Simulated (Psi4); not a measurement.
# SnH3O2 (SMILES [OH][SnH][OH]): UB3LYP/def2-SVPD (core potential)

What is the vertical doublet–quartet gap of SnH3O2 at UB3LYP/def2-SVPD (core potential)? 

The calculation is run with Psi4 1.11.

5 further runs of the same task are left out: 3 that didn't finish, 2 set aside as unsound or not needed.

## Step 1: The system as given

SnH3O2: 6 atoms, total charge 0, spin state doublet. SMILES: `[OH][SnH][OH]`. The coordinates come from a PBE0-D4/def2-TZVP relaxation. This is one conformer, not always the lowest.

Bond lengths: O1–Sn2 1.978 Å, Sn2–O3 1.963 Å, O1–H4 0.960 Å, Sn2–H5 1.748 Å, O3–H6 0.962 Å. Angles: O1–Sn2–O3 99.7°, O1–Sn2–H5 110.6°, O3–Sn2–H5 104.3°, Sn2–O1–H4 115.0°, Sn2–O3–H6 112.0°.

## Step 2: A single-point energy at UB3LYP/def2-SVPD (core potential)

job.json reads:

```json
{
 "schema_name": "qcschema_input",
 "schema_version": 1,
 "molecule": {
  "schema_name": "qcschema_molecule",
  "schema_version": 2,
  "symbols": ["O", "Sn", "O", "H", "H", "H"],
  "geometry": [-2.35894512, -1.29389548, -0.44106208, 0.78801579, 0.57164215, -1.20866883, 2.67188377, -0.07237651, 1.92128455, -3.49977278, -1.48041145, -1.83983735, 0.24301878, 3.8287741, -1.17975602, 2.23497909, -1.67429735, 2.66092336],
  "molecular_charge": 0,
  "molecular_multiplicity": 2,
  "fix_symmetry": "c1",
  "fix_com": true,
  "fix_orientation": true
 },
 "driver": "energy",
 "model": {
  "method": "b3lyp",
  "basis": "def2-SVPD"
 },
 "keywords": {
  "reference": "uks",
  "puream": true,
  "e_convergence": 1e-09,
  "d_convergence": 1e-08,
  "scf_type": "pk",
  "dft_radial_points": 99,
  "dft_spherical_points": 590,
  "maxiter": 100,
  "scf_properties": ["MULLIKEN_CHARGES", "MAYER_INDICES", "QUADRUPOLE"]
 }
}
```

The run is started by

```sh
$ psi4 --qcschema job.json -n 1 --memory 2200MB
```

stdout:

```text
[...]
    !!!  WARNING: ECP capability is in beta. Please check occupations closely.  !!!
[...]
  Running in c1 symmetry.
[...]
  Nuclear repulsion =  136.297544404421785
[...]
  Multiplicity = 2
[...]
  Nalpha       = 21
  Nbeta        = 20
[...]
    Number of basis functions: 102
[...]
   @UKS iter   1:  -365.97307591658853   -1.01120e+00   1.11158e-02 ADIIS/DIIS
[...]
   @UKS iter  14:  -366.51275852528732   -2.50111e-12   4.18257e-09 DIIS
[...]
   @S^2 Observed:                7.547542205E-01
[...]
    Orbital Energies [Eh]
    ---------------------
    Alpha Occupied:
       1A    -19.144637     2A    -19.140498     3A     -5.122858
       4A     -3.465210     5A     -3.463812     6A     -3.461863
       7A     -1.068806     8A     -1.057564     9A     -1.046737
      10A     -1.045129    11A     -1.044576    12A     -0.964538
      13A     -0.941372    14A     -0.543400    15A     -0.479050
      16A     -0.424263    17A     -0.367666    18A     -0.350842
      19A     -0.328085    20A     -0.320942    21A     -0.231131
    Alpha Virtual:
      22A     -0.030320    23A     -0.015242    24A      0.007052
      25A      0.030343    26A      0.057996    27A      0.075709
[...]
  @UKS Final Energy:  -366.51275852528732
   => Energetics <=
    Nuclear Repulsion Energy =            136.2975444044217852
    One-Electron Energy =                -856.9701273300493085
    Two-Electron Energy =                 383.6747954341481659
    DFT Exchange-Correlation Energy =     -29.5149710338080382
    Empirical Dispersion Energy =           0.0000000000000000
    VV10 Nonlocal Energy =                  0.0000000000000000
    Total Energy =                       -366.5127585252873246
[...]
 Multipole Moments:
 ------------------------------------------------------------------------------------
     Multipole            Electronic (a.u.)      Nuclear  (a.u.)        Total (a.u.)
 ------------------------------------------------------------------------------------
 L = 1.  Multiply by 2.5417464519 to convert [e a0] to [Debye]
 Dipole X            :        -19.0248470           18.8180817           -0.2067654
 Dipole Y            :         -2.4130769            2.3200167           -0.0930602
 Dipole Z            :         14.1451096          -15.1076045           -0.9624949
 Magnitude           :                                                    0.9888420
 L = 2.  Multiply by 1.3450342976 to convert [e a0^2] to [Debye ang]
 Quadrupole XX       :       -161.5092121          132.5925943          -28.9166177
 Quadrupole XY       :        -36.0834577           35.1505095           -0.9329483
[...]
  Mulliken Charges: (a.u.)
   Center  Symbol    Alpha    Beta     Spin     Total
       1     O     4.39324  4.29886  0.09438 -0.69210
       2    SN    10.73342 10.13772  0.59570  1.12886
       3     O     4.41683  4.32573  0.09110 -0.74256
       4     H     0.43013  0.44061 -0.01048  0.12925
       5     H     0.61429  0.37708  0.23721  0.00863
       6     H     0.41209  0.42000 -0.00791  0.16792
   Total alpha = 21.00000, Total beta = 20.00000, Total charge = -0.00000
  Mayer Bond Indices:
[...]
```

The result, in JSON:

```text
{
 "driver": "energy",
 "model": {
  "method": "b3lyp",
  "basis": "def2-SVPD"
 },
 "success": true,
 "return_result": -366.5127585252873,
 "properties": {
  "calcinfo_nbasis": 102,
  "calcinfo_nmo": 102,
  "calcinfo_nalpha": 21,
  "calcinfo_nbeta": 20,
  "calcinfo_natom": 6,
  "nuclear_repulsion_energy": 136.29754440442179,
  "return_energy": -366.5127585252873,
  "scf_one_electron_energy": -856.9701273300493,
  "scf_two_electron_energy": 383.67479543414817,
  "scf_xc_energy": -29.514971033808038,
  "scf_dipole_moment": [-0.2067653537227585, -0.09306017569550384, -0.9624948714813595],
  "scf_total_energy": -366.5127585252873,
  "scf_iterations": 14
 }
}
```

Wall time 36 s (1 thread of AMD EPYC 7R43 (Zen 3), shared host); peak memory 0.86 GiB.

## Step 3: The quartet at the same level

run.py reads:

```python
import psi4

psi4.set_memory('2200 MB')
psi4.set_num_threads(1)
psi4.set_output_file('run.log', False)

m = psi4.geometry("""
0 4
O     -1.248300    -0.684700    -0.233400
Sn     0.417000     0.302500    -0.639600
O      1.413900    -0.038300     1.016700
H     -1.852000    -0.783400    -0.973600
H      0.128600     2.026100    -0.624300
H      1.182700    -0.886000     1.408100
symmetry c1
""")

options = {'reference': 'uks', 'puream': True, 'e_convergence': 1e-09, 'd_convergence': 1e-08, 'scf_type': 'pk', 'dft_radial_points': 99, 'dft_spherical_points': 590, 'maxiter': 100}
psi4.set_options(options)

e, wfn = psi4.energy("b3lyp/def2-SVPD", return_wfn=True)
psi4.oeprop(wfn, "DIPOLE", "WIBERG_LOWDIN_INDICES", "QUADRUPOLE")
print(f'total energy {e:.8f} hartree = {e * 27.211386:.5f} eV')
```

The run is started by

```sh
$ python run.py
```

run.log:

```text
[...]
    !!!  WARNING: ECP capability is in beta. Please check occupations closely.  !!!
[...]
  Running in c1 symmetry.
[...]
  Nuclear repulsion =  136.297544318308439
[...]
  Multiplicity = 4
[...]
  Nalpha       = 22
  Nbeta        = 19
[...]
    Number of basis functions: 102
[...]
   @UKS iter   1:  -365.78461503007168   -8.05164e-01   1.00683e-02 DIIS/ADIIS
[...]
   @UKS iter  25:  -366.28063276090757   -6.49720e-11   5.80238e-09 DIIS
[...]
   @S^2 Observed:                3.762558481E+00
[...]
    Orbital Energies [Eh]
    ---------------------
    Alpha Occupied:
       1A    -19.270957     2A    -19.182024     3A     -5.132320
       4A     -3.474266     5A     -3.473725     6A     -3.471218
       7A     -1.117477     8A     -1.077520     9A     -1.057814
      10A     -1.056142    11A     -1.053470    12A     -1.038375
      13A     -0.984357    14A     -0.606021    15A     -0.538145
      16A     -0.495338    17A     -0.475107    18A     -0.423009
      19A     -0.396714    20A     -0.363538    21A     -0.256109
      22A     -0.098140
    Alpha Virtual:
      23A     -0.036414    24A     -0.007928    25A      0.009484
[...]
  @UKS Final Energy:  -366.28063276090757
   => Energetics <=
    Nuclear Repulsion Energy =            136.2975443183084394
    One-Electron Energy =                -855.3172967720664701
    Two-Electron Energy =                 382.1787575828222998
    DFT Exchange-Correlation Energy =     -29.4396378899718769
    Empirical Dispersion Energy =           0.0000000000000000
    VV10 Nonlocal Energy =                  0.0000000000000000
    Total Energy =                       -366.2806327609075652
[...]
 Multipole Moments:
 ------------------------------------------------------------------------------------
     Multipole            Electronic (a.u.)      Nuclear  (a.u.)        Total (a.u.)
 ------------------------------------------------------------------------------------
 L = 1.  Multiply by 2.5417464519 to convert [e a0] to [Debye]
 Dipole X            :          7.0994571           -7.2405098           -0.1410527
 Dipole Y            :          9.6928598          -10.2161760           -0.5233161
 Dipole Z            :        -16.9511605           17.0770848            0.1259243
 Magnitude           :                                                    0.5564284
 L = 2.  Multiply by 1.3450342976 to convert [e a0^2] to [Debye ang]
 Quadrupole XX       :       -158.2085963          125.2341746          -32.9744217
 Quadrupole XY       :        -36.9104574           35.8898280           -1.0206293
[...]
```

On the terminal:

```text
total energy -366.28063276 hartree = -9967.00368 eV
```

Wall time 58 s (1 thread of AMD EPYC 7R43 (Zen 3), shared host); peak memory 0.86 GiB.

## Step 4: Results

At UB3LYP/def2-SVPD (core potential):

| quantity | value |
| --- | --- |
| doublet: total energy | -366.51276 Eh |
| doublet: dipole moment | 2.51 D |
| doublet: HOMO energy (highest over α and β) | -6.29 eV |
| doublet: LUMO energy (lowest over α and β) | -3.90 eV |
| doublet: ⟨S²⟩ | 0.755 |
| quartet: total energy | -366.28063 Eh |
| quartet: dipole moment | 1.41 D |
| quartet: HOMO energy (highest over α and β) | -2.67 eV |
| quartet: ⟨S²⟩ | 3.763 |
| vertical energy of the quartet above the doublet | 6.316 eV |

**Reading.** At this shape the quartet lies 6.32 eV (609 kJ/mol) above the doublet.
